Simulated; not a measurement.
# GeW3: what a guessed cell relaxes into

Aim: relax a trial structure of GeW3 and see where it ends.

Program: an electronic-structure code. Level of theory: DFT PBE, scalar-relativistic, plane waves, PAW. These are calculated values, not measurements.

## (1) The system as given

Symmetry: Fm-3m, No. 225, cubic system. Conventional cell: a = 6.753 Å, b = 6.753 Å, c = 6.753 Å, α = 90.00°, β = 90.00°, γ = 90.00°. Ge (site symmetry m-3m) is surrounded by 8 W at 2.92 Å. Around W (site symmetry -43m) lie 4 Ge at 2.92 Å and 4 W at 2.92 Å. W (site symmetry m-3m) is surrounded by 8 W at 2.92 Å.

Structure file:

```cif
data_structure
_symmetry_space_group_name_H-M 'Fm-3m'
_symmetry_Int_Tables_number 225
_cell_length_a 6.7526
_cell_length_b 6.7526
_cell_length_c 6.7526
_cell_angle_alpha 90.000
_cell_angle_beta 90.000
_cell_angle_gamma 90.000
_cell_volume 307.90
loop_
_atom_site_label
_atom_site_type_symbol
_atom_site_symmetry_multiplicity
_atom_site_Wyckoff_symbol
_atom_site_fract_x
_atom_site_fract_y
_atom_site_fract_z
_atom_site_occupancy
Ge1 Ge 4 a 0.00000 0.00000 0.00000 1
W1 W 8 c 0.25000 0.75000 0.75000 1
W2 W 4 b 0.50000 0.00000 0.00000 1
```

The cell is invented: random cell by space group and Wyckoff sites (Fm-3m, No. 225). Its size is a rough estimate.

## (2) Probe: one point on a coarse mesh

input.yaml

```yaml
crystal:
  lattice:
    - [0.0, 3.37630193, 3.37630193]
    - [3.37630193, 0.0, 3.37630193]
    - [3.37630193, 3.37630193, 0.0]
  atoms:
    - { symbol: Ge, position: [0.0, 0.0, 0.0] }
    - { symbol: W, position: [0.25, 0.25, 0.25] }
    - { symbol: W, position: [0.75, 0.75, 0.75] }
    - { symbol: W, position: [0.5, 0.5, 0.5] }
basis:
  ecutwfc: 420
kpoints:
  mp_grid: { grid: [4, 4, 4] }
hamiltonian:
  xc: pbe
scf:
  occupations: { method: gaussian, width: 0.1 }
  lower_state_search: "off"
output:
  forces: true
  stress: true
  eigenvalues: true
```

Run with:

```sh
$ dft run input.yaml --threads 1 --pin off --max-ram 2560MiB --backend cpu --events-out ev --progress --plain --runs-dir out
```

The log of the run, shortened:

```text
Warning: RAYON_NUM_THREADS=1 ignored (pool sized by the plan → 1); use --threads N
[...]
Pseudopotentials: kind: paw
Pseudopotential: Ge, paw, valence charge 14, recommended cutoff 420 eV (normal), Ge.paw
Pseudopotential: W, paw, valence charge 14, recommended cutoff 420 eV (normal), W.paw
Functional definition: PBE
[...]
Crystal: 4 atoms, lattice volume = 76.976 Å³
Basis set: ecut = 420 eV, 1459 PW (Γ), exchange–correlation on 64×64×64 points (8 copies of the dense FFT grid, shifted against one another)
Bands: 34, of which v1, the nominal top of the filled ones, is band 28 counted from 1 (27 counted from 0)
Symmetry: 48 space group operations
Space group: Fm-3m (ITA 225), of the structure as read, at distance tolerance 4.3e-5 Å
k-points: 8 of 64
[...]
SCF iter   1: F=—  HF=-35446.199887 eV  |F-HF|=—  |Δ(HF+E_count)|=         —  Δρ=1.18e-2  dr2=2.60e-1  ethr=1.77e-3  ⟨swp⟩=5.1  Hψ=1062  notcnv=0
[...]
SCF iter   7: F=-35446.169368 eV  HF=-35446.169368 eV  |F-HF|=4.54e-9  |Δ(HF+E_count)|=   9.31e-8  Δρ=3.13e-6  dr2=9.97e-9  ethr=1.79e-10  ⟨swp⟩=5.9  Hψ=1038  notcnv=0
the search or the solves at the SCF's close seem to have found levels that the self-consistency loop had missed (the run counts 1). By its estimate they hold under 1e-12 electrons; where the run keeps them, the occupations were computed again with them
[...]
SCF converged after 7 iterations
Free energy (F): -35446.169368 eV
[...]
E sigma→0 (E₀):  -35446.150554 eV
Entropy (-TS):   -0.037628 eV (-9.407 meV/atom)
Fermi energy:    16.294610 eV
[...]
--- Forces (eV/Å), atoms counted from 1 ---
  atom   1  Ge    -0.00000000    -0.00000000     0.00000000
  atom   2  W      0.00000000    -0.00000000    -0.00000000
  atom   3  W      0.00000000     0.00000000     0.00000000
  atom   4  W      0.00000000    -0.00000000     0.00000000
[...]
--- Stress (GPa, compression-positive) ---
      -30.949512       0.000000      -0.000000
        0.000000     -30.949512      -0.000000
        0.000000      -0.000000     -30.949512
  P = ⅓ Tr σ = -30.9495 GPa (-309.495 kbar)
--- Band table (eV; the first three rows and the last of 8) ---
[...]
```

It took 3.8 s on 1 thread of Intel Xeon at 2.50GHz (Skylake/Cascade Lake), shared host; peak memory 0.36 GiB.

From the probe: pressure -30.9 GPa, largest force 0.00 eV/Å, gap on this mesh none (metal). A cheap, loose relaxation comes first.

## (3) Rough relaxation on the coarse mesh

input.yaml, as its differences from that of step 2:

```diff
@@ -23 +23,6 @@
   eigenvalues: true
+relax:
+  adjacent_minimum: "off"
+  f_tol: 0.04
+  max_steps: 70
+  cell: { stress_tol: 0.4 }
```

Run with:

```sh
$ dft run input.yaml --threads 1 --pin off --max-ram 2560MiB --backend cpu --events-out ev --progress --plain --runs-dir out
```

The log of the run:

```text
Warning: RAYON_NUM_THREADS=1 ignored (pool sized by the plan → 1); use --threads N
Engine: dft, x86_64-unknown-linux-gnu
[... 4 set-up lines as earlier in the session ...]
  parameter kappa = 0.804
  parameter beta = 0.06672455060314922
  exchange = pbe_x(kappa = kappa, mu = beta*pi^2/3)
  correlation = pbe_c(beta = beta)
Crystal: 4 atoms, lattice volume = 76.976 Å³
Basis set: ecut = 420 eV, 1459 PW (Γ), exchange–correlation on 64×64×64 points (8 copies of the dense FFT grid, shifted against one another)
Bands: 34, of which v1, the nominal top of the filled ones, is band 28 counted from 1 (27 counted from 0)
[... 2 set-up lines as earlier in the session ...]
k-points: 8 of 64
Non-local potential: Ge, projectors of the file, l = 0: 2, l = 1: 2, l = 2: 3, l = 3: 1
Non-local potential: W, projectors of the file, l = 0: 3, l = 1: 2, l = 2: 2, l = 3: 1
PAW form: soft (Blöchl's): semilocal exchange-correlation on the pseudo side does not see the compensation charge
PAW one-centre angular grid: Ge, 590 points (default); XC on 64 Gauss nodes
PAW one-centre angular grid: W, 590 points (default); XC on 64 Gauss nodes
Initial density: superposition of atomic densities (neutral atoms: chi_scale 0, normalization atom), corrected by the library's trained network
Initial wavefunctions: pseudopotential atomic-orbital guess
Functional: x = pbe(κ = 0.804, μ = 0.2195149727645171), c = pbe(β = 0.06672455060314922)
SCF iter   1: F=—  HF=-35446.199887 eV  |F-HF|=—  |Δ(HF+E_count)|=         —  Δρ=1.18e-2  dr2=2.60e-1  ethr=1.77e-3  ⟨swp⟩=5.1  Hψ=1062  notcnv=0
preconditioner: auto → Kerker (q_TF=auto, 2.587 Å⁻¹)  [metal: Δε(μ)=0.013 eV  Ē_g=4.638 eV  σ=0.100 eV  W_gap=0.07  n_scr=14 (ndim 8)  ℏωp=19.9 eV  f_vac=0.000  D(μ)=6.93/eV (n_scr^D=64)]
SCF iter   2: F=—  HF=-35446.175605 eV  |F-HF|=—  |Δ(HF+E_count)|=   2.43e-2  Δρ=5.72e-3  dr2=5.51e-2  ethr=4.64e-4  ⟨swp⟩=1.2  Hψ=338  notcnv=0
SCF iter   3: F=—  HF=-35446.169340 eV  |F-HF|=—  |Δ(HF+E_count)|=   6.27e-3  Δρ=9.07e-4  dr2=2.84e-4  ethr=9.84e-5  ⟨swp⟩=2.0  Hψ=301  notcnv=0
SCF iter   4: F=—  HF=-35446.169413 eV  |F-HF|=—  |Δ(HF+E_count)|=   7.30e-5  Δρ=2.75e-4  dr2=5.82e-5  ethr=5.07e-7  ⟨swp⟩=2.1  Hψ=485  notcnv=0
SCF iter   5: F=—  HF=-35446.169361 eV  |F-HF|=—  |Δ(HF+E_count)|=   5.19e-5  Δρ=9.00e-5  dr2=6.10e-6  ethr=1.04e-7  ⟨swp⟩=2.0  Hψ=373  notcnv=0  defer=1
SCF iter   6: F=—  HF=-35446.169368 eV  |F-HF|=—  |Δ(HF+E_count)|=   7.36e-6  Δρ=2.49e-5  dr2=8.65e-7  ethr=1.09e-8  ⟨swp⟩=2.2  Hψ=371  notcnv=0  defer=1
SCF iter   7: F=-35446.169368 eV  HF=-35446.169368 eV  |F-HF|=4.50e-9  |Δ(HF+E_count)|=   9.32e-8  Δρ=3.13e-6  dr2=9.95e-9  ethr=1.79e-10  ⟨swp⟩=5.9  Hψ=1038  notcnv=0
the search or the solves at the SCF's close seem to have found levels that the self-consistency loop had missed (the run counts 1). By its estimate they hold under 1e-12 electrons; where the run keeps them, the occupations were computed again with them
SCF 1 converged in 7 iterations: F = -35446.169368 eV  dr2 = 9.95e-9
relax step   1: F+E_penalty+E_count = -35446.16936833 eV  Δ(F+E_penalty+E_count) = +0.000e0 eV  max|allowed force component| = 6.650e-18 eV/Å  Δτ_max = 0.0000 Å  P = -30.950 GPa  Ω = 76.976 Å³  (7 SCF iters, dr2 threshold 1.00e-7 eV, accepted)
Crystal: 4 atoms, lattice volume = 66.258 Å³
Basis set: ecut = 420 eV, 1291 PW (Γ), exchange–correlation on 64×64×64 points (8 copies of the dense FFT grid, shifted against one another)
Initial density: handed on by an earlier stage of this run
Initial wavefunctions: those handed on with the density
iter 1 solved again at ethr=8.93e-5 eV; its pass at ethr=3.10e-3 eV (dr2=5.00e-2 eV) is discarded
SCF iter   1: F=—  HF=-35447.714027 eV  |F-HF|=—  |Δ(HF+E_count)|=         —  Δρ=8.58e-3  dr2=5.01e-2  ethr=8.93e-5  ⟨swp⟩=1.2  Hψ=1411  notcnv=0
preconditioner: auto → none  [insulator: Δε(μ)=0.180 eV  Ē_g=11.985 eV  σ=0.100 eV  W_gap=0.59  n_scr=14 (ndim 8)  ℏωp=25.8 eV  f_vac=0.000  D(μ)=5.43/eV (n_scr^D=58)  ε∞_Penn≈5.6]
SCF iter   2: F=—  HF=-35447.708249 eV  |F-HF|=—  |Δ(HF+E_count)|=   5.78e-3  Δρ=3.65e-3  dr2=4.85e-3  ethr=8.93e-5  ⟨swp⟩=2.0  Hψ=352  notcnv=0
SCF iter   3: F=—  HF=-35447.708829 eV  |F-HF|=—  |Δ(HF+E_count)|=   5.80e-4  Δρ=1.16e-3  dr2=4.43e-4  ethr=8.66e-6  ⟨swp⟩=2.0  Hψ=384  notcnv=0
SCF iter   4: F=—  HF=-35447.708899 eV  |F-HF|=—  |Δ(HF+E_count)|=   7.01e-5  Δρ=2.62e-4  dr2=1.83e-5  ethr=7.90e-7  ⟨swp⟩=2.0  Hψ=401  notcnv=0
SCF iter   5: F=—  HF=-35447.708899 eV  |F-HF|=—  |Δ(HF+E_count)|=   6.07e-7  Δρ=3.35e-5  dr2=3.04e-7  ethr=3.26e-8  ⟨swp⟩=2.0  Hψ=380  notcnv=0
SCF iter   6: F=-35447.708899 eV  HF=-35447.708899 eV  |F-HF|=7.79e-10  |Δ(HF+E_count)|=   5.20e-8  Δρ=7.90e-6  dr2=1.36e-8  ethr=5.44e-10  ⟨swp⟩=5.1  Hψ=988  notcnv=0
SCF 2 converged in 6 iterations: F = -35447.708899 eV  dr2 = 1.36e-8
relax step   2: F+E_penalty+E_count = -35447.70889873 eV  Δ(F+E_penalty+E_count) = -1.540e0 eV  max|allowed force component| = 5.725e-17 eV/Å  Δτ_max = 0.0000 Å  P = -11.029 GPa  Ω = 66.258 Å³  energy of the carried Pulay correction = +3.028e-3 eV  (6 SCF iters, dr2 threshold 4.00e-7 eV, accepted)
Crystal: 4 atoms, lattice volume = 61.527 Å³
Basis set: ecut = 420 eV, 1243 PW (Γ), exchange–correlation on 64×64×64 points (8 copies of the dense FFT grid, shifted against one another)
iter 1 solved again at ethr=7.48e-6 eV; its pass at ethr=3.10e-3 eV (dr2=4.19e-3 eV) is discarded
SCF iter   1: F=—  HF=-35447.788876 eV  |F-HF|=—  |Δ(HF+E_count)|=         —  Δρ=3.00e-3  dr2=4.23e-3  ethr=7.48e-6  ⟨swp⟩=1.5  Hψ=1435  notcnv=0
preconditioner: auto → none  [insulator: Δε(μ)=0.196 eV  Ē_g=12.402 eV  σ=0.100 eV  W_gap=0.53  n_scr=14 (ndim 8)  ℏωp=26.8 eV  f_vac=0.000  D(μ)=5.26/eV (n_scr^D=58)  ε∞_Penn≈5.7]
SCF iter   2: F=—  HF=-35447.788961 eV  |F-HF|=—  |Δ(HF+E_count)|=   8.51e-5  Δρ=1.33e-3  dr2=4.71e-4  ethr=7.48e-6  ⟨swp⟩=2.0  Hψ=347  notcnv=0
SCF iter   3: F=—  HF=-35447.789237 eV  |F-HF|=—  |Δ(HF+E_count)|=   2.76e-4  Δρ=3.99e-4  dr2=4.24e-5  ethr=8.41e-7  ⟨swp⟩=2.6  Hψ=471  notcnv=0
SCF iter   4: F=—  HF=-35447.789262 eV  |F-HF|=—  |Δ(HF+E_count)|=   2.49e-5  Δρ=6.78e-5  dr2=1.65e-6  ethr=7.57e-8  ⟨swp⟩=2.0  Hψ=401  notcnv=0
iter 5 did not close the SCF: its close was put off for the readings that it lacked (scf_convergence_deferred on its scf_iter line)
SCF iter   5: F=-35447.789261 eV  HF=-35447.789261 eV  |F-HF|=2.46e-8  |Δ(HF+E_count)|=   5.49e-7  Δρ=1.40e-5  dr2=4.75e-8  ethr=2.95e-9  ⟨swp⟩=2.0  Hψ=399  notcnv=0
SCF iter   6: F=-35447.789261 eV  HF=-35447.789261 eV  |F-HF|=1.09e-10  |Δ(HF+E_count)|=  8.88e-10  Δρ=2.60e-6  dr2=1.24e-9  ethr=8.48e-11  ⟨swp⟩=1.8  Hψ=876  notcnv=0
SCF 3 converged in 6 iterations: F = -35447.789261 eV  dr2 = 1.24e-9
relax step   3: F+E_penalty+E_count = -35447.78926125 eV  Δ(F+E_penalty+E_count) = -8.036e-2 eV  max|allowed force component| = 1.249e-16 eV/Å  Δτ_max = 0.0000 Å  P = +6.901 GPa  Ω = 61.527 Å³  energy of the carried Pulay correction = +4.515e-3 eV  (6 SCF iters, dr2 threshold 4.00e-7 eV, accepted)
Crystal: 4 atoms, lattice volume = 63.134 Å³
iter 1 solved again at ethr=1.09e-6 eV; its pass at ethr=3.10e-3 eV (dr2=6.09e-4 eV) is discarded
SCF iter   1: F=—  HF=-35447.822407 eV  |F-HF|=—  |Δ(HF+E_count)|=         —  Δρ=1.05e-3  dr2=5.66e-4  ethr=1.09e-6  ⟨swp⟩=2.0  Hψ=1426  notcnv=0
preconditioner: auto → none  [insulator: Δε(μ)=0.180 eV  Ē_g=12.298 eV  σ=0.100 eV  W_gap=0.55  n_scr=14 (ndim 8)  ℏωp=26.4 eV  f_vac=0.000  D(μ)=5.39/eV (n_scr^D=58)  ε∞_Penn≈5.6]
SCF iter   2: F=—  HF=-35447.822419 eV  |F-HF|=—  |Δ(HF+E_count)|=   1.29e-5  Δρ=4.52e-4  dr2=5.86e-5  ethr=1.01e-6  ⟨swp⟩=2.0  Hψ=355  notcnv=0
SCF iter   3: F=—  HF=-35447.822449 eV  |F-HF|=—  |Δ(HF+E_count)|=   2.93e-5  Δρ=1.49e-4  dr2=6.12e-6  ethr=1.05e-7  ⟨swp⟩=2.9  Hψ=494  notcnv=0
iter 4 did not close the SCF: its close was put off for the readings that it lacked (scf_convergence_deferred on its scf_iter line)
SCF iter   4: F=-35447.822452 eV  HF=-35447.822453 eV  |F-HF|=2.15e-7  |Δ(HF+E_count)|=   3.82e-6  Δρ=2.33e-5  dr2=1.99e-7  ethr=1.09e-8  ⟨swp⟩=2.0  Hψ=495  notcnv=0
iter 5 did not close the SCF: its close was put off for the readings that it lacked (scf_convergence_deferred on its scf_iter line)
SCF iter   5: F=-35447.822453 eV  HF=-35447.822453 eV  |F-HF|=4.84e-9  |Δ(HF+E_count)|=   5.01e-8  Δρ=4.96e-6  dr2=6.99e-9  ethr=3.55e-10  ⟨swp⟩=2.0  Hψ=401  notcnv=0
SCF iter   6: F=-35447.822453 eV  HF=-35447.822453 eV  |F-HF|=2.18e-11  |Δ(HF+E_count)|=   1.03e-9  Δρ=9.16e-7  dr2=1.71e-10  ethr=1.25e-11  ⟨swp⟩=1.0  Hψ=709  notcnv=0
SCF 4 converged in 6 iterations: F = -35447.822453 eV  dr2 = 1.71e-10
relax step   4: F+E_penalty+E_count = -35447.82245254 eV  Δ(F+E_penalty+E_count) = -3.319e-2 eV  max|allowed force component| = 8.789e-17 eV/Å  Δτ_max = 0.0000 Å  P = -0.022 GPa  Ω = 63.134 Å³  energy of the carried Pulay correction = +3.999e-3 eV  (6 SCF iters, dr2 threshold 4.00e-7 eV, accepted)
Basis set: ecut = 420 eV, 1243 PW (Γ), exchange–correlation on 60×60×60 points (8 copies of the dense FFT grid, shifted against one another)
Initial wavefunctions: pseudopotential atomic-orbital guess (no wavefunctions were taken with the density)
iter 1 solved again at ethr=2.43e-8 eV; its pass at ethr=3.10e-3 eV (dr2=1.36e-5 eV) is discarded
SCF iter   1: F=—  HF=-35447.818778 eV  |F-HF|=—  |Δ(HF+E_count)|=         —  Δρ=3.80e-4  dr2=1.26e-5  ethr=2.43e-8  ⟨swp⟩=3.4  Hψ=1779  notcnv=0
preconditioner: auto → none  [insulator: Δε(μ)=0.181 eV  Ē_g=12.291 eV  σ=0.100 eV  W_gap=0.55  n_scr=14 (ndim 8)  ℏωp=26.4 eV  f_vac=0.000  D(μ)=5.38/eV (n_scr^D=58)  ε∞_Penn≈5.6]
SCF iter   2: F=—  HF=-35447.818772 eV  |F-HF|=—  |Δ(HF+E_count)|=   5.23e-6  Δρ=1.94e-4  dr2=3.72e-6  ethr=2.25e-8  ⟨swp⟩=2.9  Hψ=497  notcnv=0
SCF iter   3: F=—  HF=-35447.818772 eV  |F-HF|=—  |Δ(HF+E_count)|=   6.33e-7  Δρ=3.87e-5  dr2=2.44e-7  ethr=6.63e-9  ⟨swp⟩=2.4  Hψ=452  notcnv=0
SCF iter   4: F=—  HF=-35447.818772 eV  |F-HF|=—  |Δ(HF+E_count)|=   2.22e-8  Δρ=7.56e-6  dr2=1.51e-8  ethr=4.35e-10  ⟨swp⟩=2.0  Hψ=399  notcnv=0
iter 5 did not close the SCF: its close was put off for the readings that it lacked (scf_convergence_deferred on its scf_iter line)
SCF iter   5: F=-35447.818772 eV  HF=-35447.818772 eV  |F-HF|=1.60e-10  |Δ(HF+E_count)|=   2.45e-9  Δρ=2.37e-6  dr2=1.22e-9  ethr=2.70e-11  ⟨swp⟩=2.5  Hψ=429  notcnv=0
SCF iter   6: F=-35447.818772 eV  HF=-35447.818772 eV  |F-HF|=7.28e-12  |Δ(HF+E_count)|=  1.46e-11  Δρ=1.40e-7  dr2=5.70e-12  ethr=2.19e-12  ⟨swp⟩=1.6  Hψ=845  notcnv=0
SCF 5 converged in 6 iterations: F = -35447.818772 eV  dr2 = 5.70e-12
relax step   5: F+E_penalty+E_count = -35447.81877180 eV  Δ(F+E_penalty+E_count) = +3.681e-3 eV  max|allowed force component| = 9.483e-17 eV/Å  Δτ_max = 0.0000 Å  P = -0.034 GPa  Ω = 63.134 Å³  stress off target by 3.44e-2 GPa  SCF on the basis re-selected at this cell (its energy is not comparable with the rows above)  (6 SCF iters)
basis re-selected at this cell: Δ(F+E_penalty+E_count) = +3.681e-3 eV, ΔP = -0.012 GPa vs the last step (what re-selecting the basis moved, of the pressure what is left beyond the Pulay correction that the steps carried, after the strain that the cell walked since its last selection, with what the two solves' SCF thresholds leave and, on support functions, any second-order correction that the steps lacked; it is no measure of the basis error at this ecutwfc). The dense FFT grid was sized anew with the basis: this SCF ran on 30×30×30 points, the steps before it on 32×32×32, so part of this shift can come from that change (see relax.cell in the input reference). This SCF's stress stands 3.44e-2 GPa from its target on what of the cell is left free (relax.cell.stress_tol is 4.00e-1 GPa) and its largest allowed force component is 9.48e-17 eV/Å (relax.f_tol is 4.00e-2 eV/Å): within both
SCF converged after 6 iterations
Free energy (F): -35447.818772 eV
Harris-Foulkes:  -35447.818772 eV  (|F-HF|=7.28e-12)
Internal energy: -35447.791888 eV  (E = F + TS)
E sigma→0 (E₀):  -35447.805330 eV
Entropy (-TS):   -0.026884 eV (-6.721 meV/atom)
Fermi energy:    20.703885 eV
--- Per-component energies (eV) ---
  E_band       = -311.252786
  E_kinetic    = 1465.768159
  E_local      = -3774.547927  (includes V_loc(G=0)·N_el)
  E_nonlocal   = 423.922597
  E_hartree    = 1524.044190
  E_xc         = -876.645744
  E_vxc        = -781.603762  (∫ρ·V_xc dr)
  E_paw        = -27710.481529  (= ΣΔE_a)
  E_vpaw       = -692.880323  (= ΣTr[D̂ρ^β])
  E_aug_tail   = 0.000138  (compensation charges beyond the density's cutoff)
  E_ewald      = -6499.851772
  E_smearing   = -0.026884  (= −TS)
  E_closure    = -0.000000  (closes the sum)
  Σ components = -35447.818772   (vs F -35447.818772, Δ=0.00e0)
--- Forces (eV/Å), atoms counted from 1 ---
  atom   1  Ge    -0.00000000     0.00000000     0.00000000
  atom   2  W      0.00000000     0.00000000     0.00000000
  atom   3  W     -0.00000000    -0.00000000    -0.00000000
  atom   4  W      0.00000000    -0.00000000    -0.00000000
  max |Σ_I F_I| component: 1.39e-17 eV/Å
--- Stress (GPa, compression-positive) ---
       -0.034370       0.000000       0.000000
        0.000000      -0.034370       0.000000
        0.000000      -0.000000      -0.034370
  P = ⅓ Tr σ = -0.0344 GPa (-0.344 kbar)
--- Band table (eV; the first three rows and the last of 8) ---
  k-point 0: bands = ["-53.5933", "-53.0921", "-53.0794", "-18.0043", "-18.0043", "-18.0043", "-17.5028", "-17.5028", "-17.5028", "-17.1564", "-17.1564", "-17.1564", "-4.4578", "-4.4578", "-4.4578", "-4.4410", "-4.4410", "8.6005", "15.8273", "15.8273", "15.8273", "15.9349", "15.9349", "18.4214", "18.4214", "18.4214", "19.4517", "22.4376", "22.4376", "22.4376", "23.1709", "23.1709", "24.1199", "24.1199"]
  k-point 1: bands = ["-53.5879", "-53.0937", "-53.0834", "-18.0456", "-18.0456", "-18.0266", "-17.4536", "-17.4536", "-17.3842", "-17.2601", "-17.1635", "-17.1635", "-4.4617", "-4.4588", "-4.4588", "-4.4396", "-4.4396", "9.3672", "14.5484", "15.4354", "15.4354", "17.1816", "17.1816", "17.5869", "18.2882", "18.2882", "20.6938", "21.1307", "21.1307", "21.6719", "22.9210", "22.9210", "23.5657", "23.5657"]
  k-point 2: bands = ["-53.5824", "-53.0934", "-53.0895", "-18.0809", "-18.0809", "-18.0131", "-17.4110", "-17.4100", "-17.4100", "-17.2536", "-17.1709", "-17.1709", "-4.4655", "-4.4597", "-4.4597", "-4.4382", "-4.4382", "10.4648", "13.3529", "15.5602", "15.5602", "17.2687", "17.6151", "17.6151", "18.8330", "18.8330", "19.2713", "20.0475", "20.0475", "22.3895", "22.3895", "22.8867", "22.9910", "22.9910"]
  k-point 7: bands = ["-53.5788", "-53.0933", "-53.0933", "-18.1815", "-18.0297", "-18.0297", "-17.5379", "-17.2803", "-17.2788", "-17.2297", "-17.2297", "-17.2007", "-4.4640", "-4.4640", "-4.4609", "-4.4395", "-4.4379", "10.6516", "14.5164", "14.5164", "15.9238", "16.5327", "17.9865", "17.9865", "18.0492", "19.2630", "19.2630", "19.8104", "21.1099", "21.4906", "21.7808", "22.1015", "22.1015", "24.0261"]
--- Relaxed structure (4 steps of the walk, 4 accepted, 1 SCFs on fresh bases) ---
  F+E_penalty+E_count = -35447.81877180 eV   max|allowed force component| = 9.483e-17 eV/Å   (the final SCF, on the basis selected at the relaxed cell)
  cell:  # Å, volume = 63.1340 Å³
    - [6.783215771219609e-34, 3.160416566665371, 3.160416566665371]
    - [3.160416566665371, 8.598422781237758e-35, 3.160416566665371]
    - [3.160416566665371, 3.160416566665371, 4.076297626316472e-34]
  atoms:
    - { symbol: Ge, position: [6.825474121996091e-34, -1.640127548553593e-33, -8.752425424112335e-34] }
    - { symbol: W, position: [0.25, 0.25, 0.25] }
    - { symbol: W, position: [0.75, 0.75, 0.75] }
    - { symbol: W, position: [0.5, 0.5, 0.5] }
```

Run time: 16 s. Hardware: 1 thread of Intel Xeon at 2.50GHz (Skylake/Cascade Lake), shared host; peak memory 0.37 GiB.

Step by step:

| step | E - E(step 1) (eV/cell) | largest force component (eV/Å) | pressure (GPa) | volume (Å³) |
| --- | --- | --- | --- | --- |
| 1 | 0.0000 | 0.0000 | -30.95 | 76.98 |
| 2 | -1.5395 | 0.0000 | -11.03 | 66.26 |
| 3 | -1.6199 | 0.0000 | 6.90 | 61.53 |
| 4 | -1.6531 | 0.0000 | -0.02 | 63.13 |
| 5 | -1.6494 | 0.0000 | -0.03 | 63.13 |

Step 1 is the start. Step 5 repeats the geometry before it on a plane-wave basis chosen anew for that cell, so its energy need not be comparable with the rows above.

Lengths and angles in the start's conventional setting:

|  | before | after | change |
| --- | --- | --- | --- |
| a (Å) | 6.753 | 6.321 | -6.4 % |
| b (Å) | 6.753 | 6.321 | -6.4 % |
| c (Å) | 6.753 | 6.321 | -6.4 % |
| volume (Å³/atom) | 19.24 | 15.78 | -18.0 % |
| shortest distance (Å) | 2.924 | 2.737 | -6.4 % |
| space group (0.01 Å) | Fm-3m | Fm-3m | same |

Forces and stress were held to the start's 48 operations: a distortion of lower symmetry was not tested.

(Continued in part 2 of 2.)
